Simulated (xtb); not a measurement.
# C3H11ClO3Si2 (SMILES CO[SiH](O)C[SiH](Cl)OC): GFN2-xTB

Aim: a structure relaxation of C3H11ClO3Si2. 

The calculation is run with xtb 6.7.1.

6 further runs of the same task are left out: 6 set aside as unsound or not needed.

## (1) The molecule

C3H11ClO3Si2: 20 atoms, total charge 0, spin state singlet. SMILES: `CO[SiH](O)C[SiH](Cl)OC`. The shape is that of a PBE0-D4/def2-TZVP optimisation. This is one conformer, not always the lowest. The run starts from this shape.

Some bond lengths: C1–O2 1.407 Å, O2–Si3 1.638 Å, Si3–O4 1.646 Å, Si3–C5 1.851 Å, C5–Si6 1.844 Å, Si6–Cl7 2.071 Å, Si6–O8 1.632 Å, O8–C9 1.410 Å, C1–H10 1.095 Å, C1–H11 1.097 Å, C1–H12 1.091 Å, Si3–H13 1.488 Å, O4–H14 0.957 Å, C5–H15 1.094 Å, C5–H16 1.095 Å, Si6–H17 1.480 Å. Some angles: C1–O2–Si3 124.0°, O2–Si3–O4 111.9°, O2–Si3–C5 104.9°, O4–Si3–C5 108.9°, Si3–C5–Si6 113.4°, C5–Si6–Cl7 110.3°, C5–Si6–O8 107.1°, Cl7–Si6–O8 108.9°, Si6–O8–C9 124.3°, O2–C1–H10 111.2°.

## (2) A geometry optimisation at GFN2-xTB

xtb.inp

```
$chrg 0
$spin 0
$end
```

start.xyz

```xyz
20
start
C     -2.21310    -1.21090    -1.41910
O     -1.44650    -0.73470    -0.34010
Si    -0.21110    -1.56490     0.34440
O     -0.72350    -2.96440     1.04330
C      0.44480    -0.44180     1.66100
Si     0.58580     1.31580     1.11990
Cl     1.66920     2.40850     2.50530
O      1.38790     1.31850    -0.30110
C      1.68800     2.48030    -1.04120
H     -2.84800    -2.04950    -1.11410
H     -1.57820    -1.53420    -2.25290
H     -2.85500    -0.40140    -1.77050
H      0.78690    -1.91830    -0.70170
H     -0.58920    -3.77740     0.55620
H      1.42640    -0.79760     1.98890
H     -0.22510    -0.49270     2.52630
H     -0.70980     2.02210     1.00610
H      0.78700     3.07110    -1.24040
H      2.12130     2.17320    -1.99400
H      2.41020     3.10790    -0.51010
```

Command:

```
$ xtb start.xyz --input xtb.inp --opt vtight --gfn 2 -P 1 | tee start.out
```

The log of the run:

```text
* xtb version 6.7.1
[...]
          :  # basis functions                  65          :
[...]
          :  # electrons                        56          :
[...]
          :  Hamiltonian                  GFN2-xTB          :
[...]
          :  net charge                          0          :
          :  unpaired electrons                  0          :
[...]
   *** convergence criteria satisfied after 15 iterations ***
[...]
   *** GEOMETRY OPTIMIZATION CONVERGED AFTER 38 ITERATIONS ***
[...]
   *** convergence criteria satisfied after 3 iterations ***
[...]
         ::                     SUMMARY                     ::
         :::::::::::::::::::::::::::::::::::::::::::::::::::::
         :: total energy             -32.419075101677 Eh    ::
         :: gradient norm              0.000083791740 Eh/a0 ::
         :: HOMO-LUMO gap              6.287067995472 eV    ::
         ::.................................................::
         :: SCC energy               -32.679381303823 Eh    ::
         :: -> isotropic ES            0.099538207717 Eh    ::
         :: -> anisotropic ES          0.004011597558 Eh    ::
         :: -> anisotropic XC         -0.004551698464 Eh    ::
         :: -> dispersion             -0.015877582013 Eh    ::
         :: repulsion energy           0.260306202146 Eh    ::
         :: add. restraining           0.000000000000 Eh    ::
         :: total charge               0.000000000000 e     ::
         :::::::::::::::::::::::::::::::::::::::::::::::::::::
[...]
        28        2.0000           -0.3934785             -10.7071 (HOMO)
        29                         -0.1624330              -4.4200 (LUMO)
[...]
     #   Z          covCN         q      C6AA      α(0)
     1   6 C        3.680     0.040    20.110     6.423
     2   8 O        1.621    -0.374    20.373     6.092
     3  14 Si       3.492     0.592    98.599    19.233
     4   8 O        1.576    -0.476    22.427     6.390
     5   6 C        3.605    -0.252    26.259     7.407
     6  14 Si       3.526     0.576    97.820    19.089
     7  17 Cl       0.803    -0.285   108.147    15.908
     8   8 O        1.621    -0.355    20.016     6.039
     9   6 C        3.681     0.038    20.145     6.428
    10   1 H        0.924     0.030     2.585     2.514
    11   1 H        0.924     0.034     2.528     2.486
    12   1 H        0.924     0.055     2.255     2.348
    13   1 H        0.918    -0.079     4.885     3.457
    14   1 H        0.808     0.304     0.710     1.323
[...]
     #   Z sym  total        # sym  WBO       # sym  WBO       # sym  WBO
 ---------------------------------------------------------------------------
     1   6 C    3.947 --     2 O    0.996    10 H    0.985    11 H    0.984
                            12 H    0.981
     2   8 O    2.253 --     3 Si   1.113     1 C    0.996
     3  14 Si   4.022 --     4 O    1.162     2 O    1.113    13 H    0.870
                             5 C    0.864
     4   8 O    2.172 --     3 Si   1.162    14 H    0.886
     5   6 C    3.977 --    16 H    0.988    15 H    0.986     6 Si   0.899
                             3 Si   0.864
     6  14 Si   3.976 --     8 O    1.168     7 Cl   1.015     5 C    0.899
                            17 H    0.873
     7  17 Cl   1.149 --     6 Si   1.015
     8   8 O    2.290 --     6 Si   1.168     9 C    0.985
     9   6 C    3.939 --     8 O    0.985    20 H    0.985    18 H    0.983
[...]
molecular dipole:
                 x           y           z       tot (Debye)
 q only:       -0.565      -0.752      -1.335
   full:       -0.761      -1.005      -1.576       5.129
molecular quadrupole (traceless):
[...]
          | TOTAL ENERGY              -32.419075101677 Eh   |
          | GRADIENT NORM               0.000083791740 Eh/α |
          | HOMO-LUMO GAP               6.287067995472 eV   |
           -------------------------------------------------
[...]
```

Standard error:

```text
normal termination of xtb
```

Run time: 1.1 s. Hardware: 1 thread of Intel Xeon at 2.70GHz, shared host.

Steps, from the record of the run:

| step | energy from the first frame kept (eV) |
| --- | --- |
| 0 | 0.0000 |
| 2 | -0.0813 |
| 4 | -0.0984 |
| 6 | -0.1031 |
| 8 | -0.1052 |
| 10 | -0.1075 |
| 12 | -0.1089 |
| 14 | -0.1099 |
| 16 | -0.1115 |
| 18 | -0.1120 |
| 20 | -0.1124 |
| 22 | -0.1126 |
| 24 | -0.1130 |
| 26 | -0.1132 |
| 28 | -0.1132 |
| 30 | -0.1133 |
| 32 | -0.1133 |
| 34 | -0.1133 |
| 36 | -0.1133 |
| 37 | -0.1133 |

After the run. Some bond lengths: C1–O2 1.397 Å, O2–Si3 1.627 Å, Si3–O4 1.631 Å, Si3–C5 1.882 Å, C5–Si6 1.878 Å, Si6–Cl7 2.037 Å, Si6–O8 1.620 Å, O8–C9 1.401 Å, C1–H10 1.094 Å, C1–H11 1.093 Å, C1–H12 1.091 Å, Si3–H13 1.464 Å, O4–H14 0.953 Å, C5–H15 1.087 Å, C5–H16 1.087 Å, Si6–H17 1.461 Å. Some angles: C1–O2–Si3 128.9°, O2–Si3–O4 113.6°, O2–Si3–C5 102.9°, O4–Si3–C5 105.4°, Si3–C5–Si6 111.5°, C5–Si6–Cl7 111.2°, C5–Si6–O8 104.2°, Cl7–Si6–O8 108.2°, Si6–O8–C9 129.0°, O2–C1–H10 111.1°.

## (3) Results

Level: GFN2-xTB.

| quantity | value |
| --- | --- |
| total energy at the end | -32.41908 Eh |
| dipole moment | 5.13 D |
| HOMO energy | -10.71 eV |
| LUMO energy | -4.42 eV |
| HOMO–LUMO gap | 6.29 eV |
| dispersion energy | -41.69 kJ/mol |
| mean polarisability (D4 model) | 120.5 bohr³ |

In words: At the final geometry: Some bond lengths: C1–O2 1.397 Å, O2–Si3 1.627 Å, Si3–O4 1.631 Å, Si3–C5 1.882 Å, C5–Si6 1.878 Å, Si6–Cl7 2.037 Å, Si6–O8 1.620 Å, O8–C9 1.401 Å, C1–H10 1.094 Å, C1–H11 1.093 Å, C1–H12 1.091 Å, Si3–H13 1.464 Å, O4–H14 0.953 Å, C5–H15 1.087 Å, C5–H16 1.087 Å, Si6–H17 1.461 Å. Some angles: C1–O2–Si3 128.9°, O2–Si3–O4 113.6°, O2–Si3–C5 102.9°, O4–Si3–C5 105.4°, Si3–C5–Si6 111.5°, C5–Si6–Cl7 111.2°, C5–Si6–O8 104.2°, Cl7–Si6–O8 108.2°, Si6–O8–C9 129.0°, O2–C1–H10 111.1°. The optimisation took 38 steps and changed the energy by -0.113 eV. Mulliken charges run from -0.48 on O4 to +0.59 on Si3.
